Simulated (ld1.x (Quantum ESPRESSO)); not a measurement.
**Pseudopotential generation for Cu: ultrasoft, LDA (PW92)**

Task: generate the file, and judge it by its errors in other configurations, its logarithmic derivatives, its ghosts and its cutoff.

Method: ld1.x (Quantum ESPRESSO) 7.5, LDA (PW92), scalar-relativistic.

**1. The design**

Typed settings, in words:

```json
{
  "element": "copper (Cu, Z = 29)",
  "type": "ultrasoft",
  "frozen core": "[Ne]",
  "valence charge": "19",
  "reference configuration": "3s2 3p6 3d10 4s1 4p0",
  "partial waves": "3s (bound): rcut 1.35, rcutus 1.45 bohr; 4s (bound): rcut 1.35, rcutus 1.45 bohr; 3p (bound): rcut 1.20, rcutus 1.45 bohr; 4p (bound, empty): rcut 1.20, rcutus 1.45 bohr; 3d (bound): rcut 0.65, rcutus 0.75 bohr; 3d channel at 0.45 Ry: rcut 0.65, rcutus 0.75 bohr",
  "local potential": "all-electron potential smoothed inside 0.70 bohr (lloc = -1)",
  "core correction": "a·sin(br)/r model core, default radius (core density twice the valence density)",
  "augmentation charge": "built from norm-conserving waves at rcut, not smoothed further"
}
```

The outer shells as boxes (Hund's rule for the drawing; the calculation is spin-unpolarised):

```
[Ne] core
3s [↑↓]
3p [↑↓][↑↓][↑↓]
3d [↑↓][↑↓][↑↓][↑↓][↑↓]
4s [↑ ]
4p [  ][  ][  ]
```

**2. The generation run**

File Cu.in:

```
 &input
   title='Cu', zed=29., rel=1, dft='PW', iswitch=3,
   config='[Ar] 3d10 4s1 4p0',
   nld=3, rlderiv=1.60, eminld=-10.0, emaxld=5.0, deld=0.04
 /
 &inputp
   pseudotype=3, tm=.true., lloc=-1, rcloc=0.70,
   nlcc=.true.,
   file_pseudopw='Cu.UPF', file_wfcaegen='ae.wfc', file_wfcncgen='nc.wfc', file_beta='beta', file_chi='chi', file_wfcusgen='us.wfc'
 /
6
3S  1  0   2.00   0.00  1.35  1.45  0.0
4S  2  0   1.00   0.00  1.35  1.45  0.0
3P  2  1   6.00   0.00  1.20  1.45  0.0
4P  3  1   0.00   0.00  1.20  1.45  0.0
3D  3  2  10.00   0.00  0.65  0.75  0.0
3D  3  2   0.00   0.45  0.65  0.75  0.0
 &test
   configts(1)='3s2 3p6 3d10 4s1 4p0'
 /
```

On the command line:

```bash
$ ld1.x < Cu.in > Cu.out
```

The output, Cu.out (without the banner and most projector matrices):

```text
     Program LD1 v.7.5
     --------------------------- All-electron run ----------------------------

     Cu
     scalar relativistic calculation

     atomic number is 29.00
     dft =PW   lsd =0 sic =0 latt =0  beta=0.20 tr2=1.0E-14
     Exchange-correlation= PW
                           (   1   4   0   0   0   0   0)
     mesh =1199 r(mesh) = 100.25372 a.u. xmin = -7.00 dx = 0.01250
     1 Ry =  13.60569312 eV, c = 137.03599908

     n l     nl                  e(Ry)          e(Ha)          e(eV)
     1 0     1S 1( 2.00)      -649.2397      -324.6199     -8833.3565
     2 0     2S 1( 2.00)       -77.9374       -38.9687     -1060.3921
     2 1     2P 1( 6.00)       -67.3560       -33.6780      -916.4252
     3 0     3S 1( 2.00)        -8.3899        -4.1949      -114.1499
     3 1     3P 1( 6.00)        -5.2942        -2.6471       -72.0317
     3 2     3D 1(10.00)        -0.3913        -0.1957        -5.3240
     4 0     4S 1( 1.00)        -0.3571        -0.1785        -4.8581
     4 1     4P 1( 0.00)        -0.0574        -0.0287        -0.7816

     final scf error:  2.2E-16 reached in  23 iterations

     Etot =   -3304.526658 Ry,   -1652.263329 Ha,  -44960.375630 eV

     Ekin =    3352.277485 Ry,    1676.138742 Ha,   45610.058723 eV
     Encl =   -7962.292048 Ry,   -3981.146024 Ha, -108332.502157 eV
     Eh   =    1435.291357 Ry,     717.645679 Ha,   19528.133752 eV
     Exc  =    -129.803453 Ry,     -64.901727 Ha,   -1766.065949 eV

     normalization and overlap integrals

     s(1S/1S) =  1.000000  <r> =   0.0522  <r2> =    0.0037  r(max) =   0.0341
     s(2S/2S) =  1.000000  <r> =   0.2357  <r2> =    0.0655  r(max) =   0.1960
     s(2P/2P) =  1.000000  <r> =   0.2066  <r2> =    0.0524  r(max) =   0.1585
     s(3S/3S) =  1.000000  <r> =   0.7133  <r2> =    0.5890  r(max) =   0.6112
     s(3P/3P) =  1.000000  <r> =   0.7502  <r2> =    0.6671  r(max) =   0.6189
     s(3D/3D) =  1.000000  <r> =   1.0469  <r2> =    1.5705  r(max) =   0.5961
     s(4S/4S) =  1.000000  <r> =   2.8944  <r2> =    9.8876  r(max) =   2.2428
     s(4P/4P) =  1.000000  <r> =   4.8673  <r2> =   29.4081  r(max) =   3.5173

     ------------------------ End of All-electron run ------------------------

     --------------------- Generating US pseudopotential ---------------------

      Generating local potential from pseudized AE potential:
      Matching radius rcloc =   0.7000

      Local pseudo, rcloc= 0.693 Estimated cut-off energy=    51.57 Ry

      Computing core charge for nlcc:

       r > 0.33 : true rho core
       r < 0.33 : rho core = a sin(br)/r    a=  75.53  b=   7.97

      Integrated core pseudo-charge :   4.29

      Wfc   3S  rcut= 1.360  Using Troullier-Martins method
      Wfc-us  3S rcutus= 1.466  Estimated cut-off energy=    26.36 Ry

      Wfc   4S  rcut= 1.360  Using Troullier-Martins method
      Wfc-us  4S rcutus= 1.466  Estimated cut-off energy=    54.37 Ry

      Wfc   3P  rcut= 1.200  Using Troullier-Martins method
      Wfc-us  3P rcutus= 1.466  Estimated cut-off energy=    40.10 Ry

      Wfc   4P  rcut= 1.200  Using Troullier-Martins method
      Wfc-us  4P rcutus= 1.466  Estimated cut-off energy=    76.05 Ry

      Wfc   3D  rcut= 0.643  Using Troullier-Martins method
      Wfc-us  3D rcutus= 0.747  Estimated cut-off energy=   201.52 Ry

      Wfc   3D  rcut= 0.643  Using Troullier-Martins method
      Wfc-us  3D rcutus= 0.747  Estimated cut-off energy=   203.95 Ry

     ------------------- End of pseudopotential generation -------------------

     [... the all-electron block is printed once more ...]


     Computing logarithmic derivative in   1.59038
     Computing logarithmic derivative in   1.59038
     Computing the partial wave expansion
     R is outside the sphere for l=    0 j= 0.00
     R is outside the sphere for l=    0 j= 0.00
     R is outside the sphere for l=    1 j= 0.00
     R is outside the sphere for l=    1 j= 0.00
     R is outside the sphere for l=    2 j= 0.00
     R is outside the sphere for l=    2 j= 0.00

     ---------------------- Testing the pseudopotential ----------------------

     Cu
     scalar relativistic calculation

     atomic number is 29.00   valence charge is 19.00
     dft =PW   lsd =0 sic =0 latt =0  beta=0.20 tr2=1.0E-14
     mesh =1199 r(mesh) = 100.25372 xmin = -7.00 dx = 0.01250

     n l     nl             e AE (Ry)        e PS (Ry)    De AE-PS (Ry)
     1 0     3S   1( 2.00)       -8.38986       -8.46557        0.07571  !
     2 1     3P   1( 6.00)       -5.29423       -5.37066        0.07643  !
     3 2     3D   1(10.00)       -0.39130       -0.46626        0.07496  !
     2 0     4S   1( 1.00)       -0.35707       -0.27358       -0.08348  !
     3 1     4P   1( 0.00)       -0.05745       -0.06069        0.00324

     eps = 2.3E-15  iter = 20

     Etot =   -3304.526658 Ry,   -1652.263329 Ha,  -44960.375630 eV
     Etotps =  -413.508555 Ry,    -206.754277 Ha,   -5626.070497 eV

     Ekin =     161.120530 Ry,      80.560265 Ha,    2192.156488 eV
     Encl =    -972.305848 Ry,    -486.152924 Ha,  -13228.894988 eV
     Ehrt =     352.552734 Ry,     176.276367 Ha,    4796.724313 eV
     Ecxc =     -58.615265 Ry,     -29.307632 Ha,    -797.501302 eV
     (Ecc =     -17.174447 Ry,      -8.587224 Ha,    -233.670256 eV)
     Epseu=     103.739294 Ry,      51.869647 Ha,    1411.444992 eV

     ---------------------- End of pseudopotential test ----------------------
```

Run time: 2.4 s. Hardware: 1 thread, shared host. This counts the later configuration tests of the new file too.

Partial waves on a coarse radial grid (AE all-electron, PS pseudo):

```tsv
r (bohr)	4s AE	4s PS	3d AE	3d PS
0.072	-0.0136	0.2047	0.0488	0.0089
0.145	-0.1524	0.3967	0.2209	0.0674
0.217	-0.1094	0.5568	0.4374	0.1984
0.290	0.0164	0.6783	0.6385	0.3941
0.362	0.1375	0.7510	0.7905	0.6081
0.435	0.2202	0.7741	0.8927	0.7955
0.507	0.2551	0.7490	0.9485	0.9162
0.580	0.2497	0.6809	0.9695	0.9671
0.652	0.2145	0.5806	0.9649	0.9667
0.725	0.1588	0.4561	0.9432	0.9432
0.798	0.0915	0.3200	0.9106	0.9106
0.870	0.0198	0.1849	0.8722	0.8722
0.942	-0.0529	0.0571	0.8309	0.8309
1.015	-0.1247	-0.0591	0.7878	0.7878
1.088	-0.1928	-0.1587	0.7450	0.7450
1.160	-0.2551	-0.2404	0.7039	0.7039
1.232	-0.3120	-0.3075	0.6644	0.6644
1.305	-0.3641	-0.3634	0.6262	0.6262
1.378	-0.4105	-0.4105	0.5900	0.5900
1.450	-0.4508	-0.4508	0.5563	0.5563
1.522	-0.4860	-0.4860	0.5247	0.5247
1.595	-0.5167	-0.5167	0.4945	0.4945
1.668	-0.5428	-0.5428	0.4663	0.4663
1.740	-0.5644	-0.5644	0.4402	0.4402
1.812	-0.5823	-0.5823	0.4157	0.4157
1.885	-0.5968	-0.5968	0.3924	0.3924
```

(Continued in part 2 of 2.)
